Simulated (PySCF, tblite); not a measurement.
# C4H5F3GeSi: geometry, infrared bands and NMR shifts

Wanted: the infrared bands and NMR shifts of C4H5F3GeSi (`FC(F)=[C](F)[GeH2][C]#C[SiH3]`), by calculation.

Computed with tblite 0.8.0 and PySCF 2.14.0, with density-fitted response routines of our own, on a single molecule in the gas phase. Atoms count from 0, in the outputs and in this text.

**1. The starting structure**

14 atoms, charge 0, multiplicity 1; geometry from: force field or distance geometry start.

Bonds of the start (Å): F0–C1 1.36, C1–F2 1.36, C1–C3 1.33, C3–F4 1.37, C3–Ge5 1.90, Ge5–C6 1.91, C6–C7 1.20, C7–Si8 1.82, Ge5–H9 1.56, Ge5–H10 1.55, Si8–H11 1.47, Si8–H12 1.48, Si8–H13 1.47.

**2. Relaxing the molecule with GFN2-xTB**

The job: settings as JSON, then the geometry in Å.

```
{"job": {"kind": "relax", "xc": "GFN2-xTB", "basis": "xTB"}, "charge": 0, "multiplicity": 1}
F     -4.006100    -1.096900     1.182300
C     -3.075300    -0.164400     0.864500
F     -2.938000     0.901000     1.700000
C     -2.270100    -0.254400    -0.190800
F     -2.367600    -1.338600    -1.030000
Ge    -1.002700     1.142300    -0.456900
C      0.754200     0.427200    -0.258100
C      1.853200    -0.032900    -0.120700
Si     3.522300    -0.734600     0.047100
H     -1.265600     2.220900     0.641300
H     -1.096000     1.735200    -1.884400
H      4.483300    -0.048600    -0.824500
H      3.452300    -2.174300    -0.293300
H      3.955500    -0.582200     1.441400
```

The run is started by

```console
$ OMP_NUM_THREADS=1 python probes_run.py task.json out
```

This one command runs all jobs of the session in turn.

Output:

```text
step      E/eV     max force
  0    -784.87852    1.789
  1    -785.01595    1.921
  2    -785.03430    3.123
  3    -785.10553    0.685
  4    -785.12232    0.431
  5    -785.13441    0.419
  6    -785.13943    0.355
  7    -785.14499    0.328
  8    -785.15096    0.275
  9    -785.15450    0.202
 10    -785.15766    0.135
 11    -785.15962    0.134
 12    -785.16139    0.142
 13    -785.16313    0.121
 14    -785.16496    0.124
 15    -785.16678    0.142
 16    -785.16878    0.141
 17    -785.17089    0.156
 18    -785.17242    0.130
 19    -785.17302    0.059
 20    -785.17324    0.046
 21    -785.17342    0.041
 22    -785.17366    0.064
 23    -785.17388    0.058
 24    -785.17401    0.029
 25    -785.17408    0.020
 26    -785.17414    0.021
 27    -785.17420    0.027
 28    -785.17425    0.020
 29    -785.17430    0.017
 30    -785.17436    0.020
 31    -785.17443    0.027
 32    -785.17449    0.024
 33    -785.17453    0.014
 34    -785.17455    0.012
 35    -785.17458    0.020
 36    -785.17462    0.026
 37    -785.17465    0.021
 38    -785.17469    0.019
 39    -785.17473    0.020
 40    -785.17479    0.026
 41    -785.17488    0.034
 42    -785.17494    0.024
 43    -785.17498    0.015
 44    -785.17501    0.014
 45    -785.17505    0.030
 46    -785.17513    0.048
 47    -785.17525    0.053
 48    -785.17536    0.035
 49    -785.17542    0.019
 50    -785.17546    0.019
 51    -785.17551    0.030
 52    -785.17560    0.044
 53    -785.17573    0.044
 54    -785.17583    0.025
 55    -785.17588    0.014
 56    -785.17590    0.015
 57    -785.17593    0.023
 58    -785.17598    0.029
 59    -785.17604    0.028
 60    -785.17610    0.018
 61    -785.17613    0.013
 62    -785.17615    0.013
 63    -785.17618    0.017
 64    -785.17622    0.023
 65    -785.17627    0.024
 66    -785.17632    0.016
 67    -785.17635    0.015
 68    -785.17639    0.017
 69    -785.17644    0.026
 70    -785.17654    0.040
 71    -785.17672    0.053
 72    -785.17694    0.054
 73    -785.17714    0.036
 74    -785.17730    0.028
 75    -785.17746    0.047
 76    -785.17770    0.057
 77    -785.17810    0.073
 78    -785.17792    0.090
 79    -785.17855    0.035
 80    -785.17870    0.036
 81    -785.17897    0.050
 82    -785.17914    0.040
 83    -785.17931    0.030
 84    -785.17937    0.026
 85    -785.17942    0.026
 86    -785.17947    0.024
 87    -785.17955    0.024
 88    -785.17964    0.024
 89    -785.17972    0.020
 90    -785.17977    0.017
 91    -785.17981    0.025
 92    -785.17988    0.034
 93    -785.18000    0.047
 94    -785.18018    0.042
 95    -785.18003    0.124
 96    -785.18044    0.035
 97    -785.18053    0.035
 98    -785.18066    0.063
 99    -785.18084    0.043
100    -785.18103    0.059
101    -785.18224    0.075
102    -785.18268    0.072
103    -785.18282    0.052
104    -785.18301    0.092
105    -785.18340    0.083
106    -785.18375    0.067
107    -785.18512    0.064
108    -785.18599    0.102
109    -785.18549    0.220
110    -785.18615    0.240
111    -785.18721    0.078
112    -785.18757    0.057
113    -785.18780    0.066
114    -785.18813    0.040
115    -785.18861    0.039
116    -785.18879    0.037
117    -785.18910    0.032
118    -785.18935    0.035
119    -785.18941    0.055
120    -785.18956    0.028
121    -785.18959    0.018
122    -785.18966    0.015
123    -785.18971    0.017
124    -785.18978    0.021
125    -785.18981    0.018
126    -785.18983    0.013
127    -785.18984    0.008
```

Hardware: 1 thread of Arm Neoverse N1, shared host.

The steps of the relaxation: (not every step is listed)

| step | energy from step 0 (eV) | largest force (eV/Å) |
| --- | --- | --- |
| 0 | 0.0000 | 1.7888 |
| 1 | -0.1374 | 1.9212 |
| 2 | -0.1558 | 3.1232 |
| 3 | -0.2270 | 0.6848 |
| 4 | -0.2438 | 0.4313 |
| 5 | -0.2559 | 0.4190 |
| 6 | -0.2609 | 0.3545 |
| 7 | -0.2665 | 0.3276 |
| 8 | -0.2724 | 0.2754 |
| 19 | -0.2945 | 0.0586 |
| 30 | -0.2958 | 0.0196 |
| 41 | -0.2964 | 0.0342 |
| 52 | -0.2971 | 0.0444 |
| 63 | -0.2977 | 0.0173 |
| 74 | -0.2988 | 0.0282 |
| 85 | -0.3009 | 0.0255 |
| 96 | -0.3019 | 0.0351 |
| 107 | -0.3066 | 0.0644 |
| 118 | -0.3108 | 0.0349 |
| 122 | -0.3111 | 0.0151 |
| 123 | -0.3112 | 0.0172 |
| 124 | -0.3113 | 0.0210 |
| 125 | -0.3113 | 0.0185 |
| 126 | -0.3113 | 0.0128 |
| 127 | -0.3113 | 0.0078 |

Distances of close pairs at the start and the end, largest changes first:

| bond | before (Å) | after (Å) | change (Å) |
| --- | --- | --- | --- |
| Ge5–H9 | 1.562 | 1.494 | -0.067 |
| C3–Ge5 | 1.905 | 1.964 | +0.059 |
| Ge5–H10 | 1.549 | 1.495 | -0.054 |
| C7–Si8 | 1.818 | 1.857 | +0.039 |
| F0–C1 | 1.355 | 1.323 | -0.032 |
| C3–F4 | 1.375 | 1.346 | -0.029 |
| C1–F2 | 1.361 | 1.336 | -0.024 |
| Si8–H12 | 1.481 | 1.464 | -0.017 |

The final coordinates are the input of the step that follows.

**3. Vibrational analysis with GFN2-xTB**

The job: settings as JSON, then the geometry in Å.

```
{"job": {"kind": "ir", "xc": "GFN2-xTB", "basis": "xTB"}, "charge": 0, "multiplicity": 1}
F     -3.501910    -1.311951     1.415548
C     -2.646704    -0.422977     0.937128
F     -1.980934     0.177326     1.928256
C     -2.394655    -0.071175    -0.309388
F     -3.045699    -0.657074    -1.330899
Ge    -1.034345     1.292580    -0.691074
C      0.657300     0.524053    -0.330887
C      1.731999     0.012535    -0.105841
Si     3.377688    -0.771379     0.248633
H     -1.289370     2.461385     0.204487
H     -1.174920     1.635775    -2.139294
H      4.369918    -0.101136    -0.593193
H      3.266691    -2.192132    -0.085478
H      3.664263    -0.576303     1.669911
```

Output:

```text
mode    cm-1     km/mol
  1     -14.9      0.00
  2      17.2      0.04
  3      35.9      0.66
  4      98.7      0.86
  5     116.4      1.90
  6     121.9      2.51
  7     167.6      7.33
  8     225.4     10.36
  9     250.4      0.23
 10     282.2      6.21
 11     310.2     22.09
 12     344.0     17.10
 13     360.1      5.55
 14     427.0     28.33
 15     473.0     19.21
 16     480.8     50.69
 17     533.0     90.47
 18     535.1     76.61
 19     607.3      4.72
 20     631.4      2.43
 21     677.1    402.87
 22     769.3    223.50
 23     775.0    167.71
 24     775.3    150.85
 25     783.1    451.31
 26     808.2    137.49
 27     972.3     69.50
 28    1144.2    242.14
 29    1170.6    196.42
 30    1746.9    226.36
 31    2019.8    195.94
 32    2070.4    343.63
 33    2223.6      3.41
 34    2265.0    380.65
 35    2268.2    343.13
 36    2277.1    141.76
```

Hardware: 1 thread of Arm Neoverse N1, shared host.

Which atoms move in the most intense modes:

| cm⁻¹ | km/mol | atoms |
| --- | --- | --- |
| 677 | 402.9 | H9 53 %, H10 39 % |
| 769 | 223.5 | H13 26 %, H11 25 %, H12 25 %, C6 10 % |
| 783 | 451.3 | H10 29 %, H9 29 %, C6 13 %, C7 12 % |
| 1144 | 242.1 | C3 54 %, F4 27 %, C1 13 % |
| 1747 | 226.4 | C1 56 %, C3 42 % |
| 2070 | 343.6 | H10 51 %, H9 48 % |
| 2265 | 380.6 | H11 49 %, H12 46 % |
| 2268 | 343.1 | H12 37 %, H11 33 %, H13 26 % |

**4. Shielding tensors: PBE0/pcSseg-1**

Same as in step 3 but for these lines:

```diff
@@ -1,2 +1,2 @@
-{"job": {"kind": "ir", "xc": "GFN2-xTB", "basis": "xTB"}, "charge": 0, "multiplicity": 1}
+{"job": {"kind": "nmr", "xc": "PBE0", "basis": "pcSseg-1"}, "charge": 0, "multiplicity": 1}
 F     -3.501910    -1.311951     1.415548
```

Level: GIAO PBE0/pcSseg-1 NMR shielding, non-relativistic, gas phase.

Output:

```text
coarse grid: 62808 points
cycle   1  E = -2820.0663246585  dE =  5.143e-01  |g| = 1.152e+00  |ddm| = 3.913e+00
cycle   2  E = -2819.9214258395  dE =  1.449e-01  |g| = 1.453e+00  |ddm| = 1.619e+00
cycle   3  E = -2820.2107958218  dE = -2.894e-01  |g| = 2.105e-01  |ddm| = 1.046e+00
cycle   4  E = -2820.2168453999  dE = -6.050e-03  |g| = 9.469e-02  |ddm| = 1.882e-01
cycle   5  E = -2820.2181082511  dE = -1.263e-03  |g| = 4.060e-02  |ddm| = 8.265e-02
cycle   6  E = -2820.2184935126  dE = -3.853e-04  |g| = 7.296e-03  |ddm| = 3.020e-02
cycle   7  E = -2820.2185040083  dE = -1.050e-05  |g| = 2.414e-03  |ddm| = 6.429e-03
cycle   8  E = -2820.2185050464  dE = -1.038e-06  |g| = 6.640e-04  |ddm| = 2.417e-03
final grid: 131472 points
cycle   9  E = -2820.2184600302  dE =  1.634e-07  |g| = 1.147e-03  |ddm| = 2.212e-03
cycle  10  E = -2820.2184594156  dE =  6.145e-07  |g| = 2.015e-03  |ddm| = 2.571e-03
cycle  11  E = -2820.2184603135  dE = -8.979e-07  |g| = 1.179e-04  |ddm| = 1.660e-03
cycle  12  E = -2820.2184603165  dE = -3.002e-09  |g| = 3.578e-05  |ddm| = 9.851e-05
cycle  13  E = -2820.2184603168  dE = -3.065e-10  |g| = 8.281e-06  |ddm| = 2.865e-05
converged SCF energy = -2820.2184603168

GIAO shielding tensors (ppm)
atom      isotropic    diamagn.    paramagn.     s11        s22        s33       span
  0 F      256.757     468.753    -211.995    197.684    284.212    288.376     90.692
  1 C       16.282     250.596    -234.314    -62.999     55.454     56.391    119.390
  2 F      290.328     477.556    -187.229    233.891    300.340    336.753    102.861
  3 C       51.827     257.195    -205.368     11.542     64.422     79.516     67.974
  4 F      376.408     469.979     -93.571    294.600    384.689    449.936    155.336
  5 Ge    1538.314    2753.901   -1215.587   1504.205   1537.353   1573.383     69.179
  6 C       73.548     275.430    -201.883    -27.924    -18.781    267.348    295.272
  7 C       71.846     263.771    -191.925    -26.529    -21.680    263.748    290.277
  8 Si     447.509     882.251    -434.741    442.068    442.927    457.533     15.465
  9 H       26.919      27.904      -0.985     20.640     21.871     38.247     17.607
 10 H       27.120      27.532      -0.412     20.526     22.212     38.621     18.095
 11 H       27.466      28.446      -0.980     23.865     25.910     32.623      8.759
 12 H       27.444      29.648      -2.205     23.828     26.150     32.353      8.525
 13 H       27.465      29.356      -1.891     23.866     26.098     32.430      8.565
```

Wall time 72 s (1 thread of Arm Neoverse N1, shared host); peak memory 0.9 GiB.

Shifts follow as δ = σ(reference) − σ, with reference shieldings (ppm) from runs at the same level and on the same kind of geometry: 1H TMS 31.72, 13C TMS 186.9, 29Si TMS 349.2, 19F CFCl3 170.9, 73Ge GeMe4 1331. The references are single molecules in the gas phase, so shifts against H2O, NH3, PH3, H3PO4 or CFCl3 are not on the usual liquid scales and can be off by tens of ppm. Atoms listed in one row are averaged.

| atoms | environment | σ (ppm) | δ (ppm) |
| --- | --- | --- | --- |
| C1 | fully substituted alkene carbon | 16.3 | 170.6 |
| C3 | fully substituted alkene carbon | 51.8 | 135.1 |
| C7 | alkyne carbon | 71.8 | 115.1 |
| C6 | alkyne carbon | 73.5 | 113.4 |
| H9, H10 | hydrogen on a germanium bonded to 2 C | 27.02 | 4.70 |
| H11, H12, H13 | hydrogen on a silicon bonded to C | 27.46 | 4.26 |
| F0 | vinylic fluorine | 256.8 | -85.8 |
| F2 | vinylic fluorine | 290.3 | -119.4 |
| F4 | vinylic fluorine | 376.4 | -205.5 |
| Ge5 | germanium bonded to 2 C, 2 H | 1538 | -207 |
| Si8 | silicon bonded to C, 3 H | 447.5 | -98.4 |

The run also stored atomic charges by several schemes (e):

| atoms | Mulliken | IAO | Hirshfeld | ESP fit |
| --- | --- | --- | --- | --- |
| F0 | -0.23 | -0.23 | -0.06 | -0.12 |
| C1 | 0.59 | 0.52 | 0.15 | 0.36 |
| F2 | -0.25 | -0.25 | -0.06 | -0.15 |
| C3 | -0.15 | -0.06 | -0.06 | -0.13 |
| F4 | -0.27 | -0.25 | -0.09 | -0.11 |
| Ge5 | 0.62 | 0.69 | 0.36 | 0.38 |
| C6 | -0.23 | -0.29 | -0.15 | -0.15 |
| C7 | -0.43 | -0.30 | -0.14 | -0.23 |
| Si8 | 0.53 | 0.64 | 0.35 | 0.44 |

Mayer bond orders: F0–C1 1.04, C1–F2 0.98, C1–C3 1.69, C3–F4 0.91, C3–Ge5 0.83, Ge5–C6 0.79, C6–C7 2.70, C7–Si8 0.95.

**5. Summary of results**

| quantity | value |
| --- | --- |
| strongest single infrared mode (GFN2-xTB) | 783 cm⁻¹, 451 km/mol |
| zero-point energy (GFN2-xTB) | 41.1 kcal/mol |
| 13C shifts against TMS (PBE0/pcSseg-1) | 170.6, 135.1, 115.1, 113.4 ppm |
| 1H shifts against TMS (PBE0/pcSseg-1, means over atoms taken as alike) | 4.70, 4.26 ppm |
| 19F shifts against CFCl3 (PBE0/pcSseg-1) | -85.8, -119.4, -205.5 ppm |
| 73Ge shifts against GeMe4 (PBE0/pcSseg-1) | -207 ppm |
| 29Si shifts against TMS (PBE0/pcSseg-1) | -98.4 ppm |

**Reading.** Relaxing lowered the energy by 0.311 eV in 127 steps; the close pair that moved most is Ge5–H9, from 1.562 to 1.494 Å. The lowest mode is slightly imaginary (15i cm⁻¹), a soft motion within the noise of the Hessian, so the minimum is not strictly shown. The strongest single mode, at 783 cm⁻¹, is carried by H10, H9, C6, C7. GFN2-xTB is a fitted tight-binding method: band positions and strengths are rough. Its intensities can rank the bands wrongly. Spin-orbit coupling is left out, which matters for shieldings and couplings at and beside the heavy atoms.
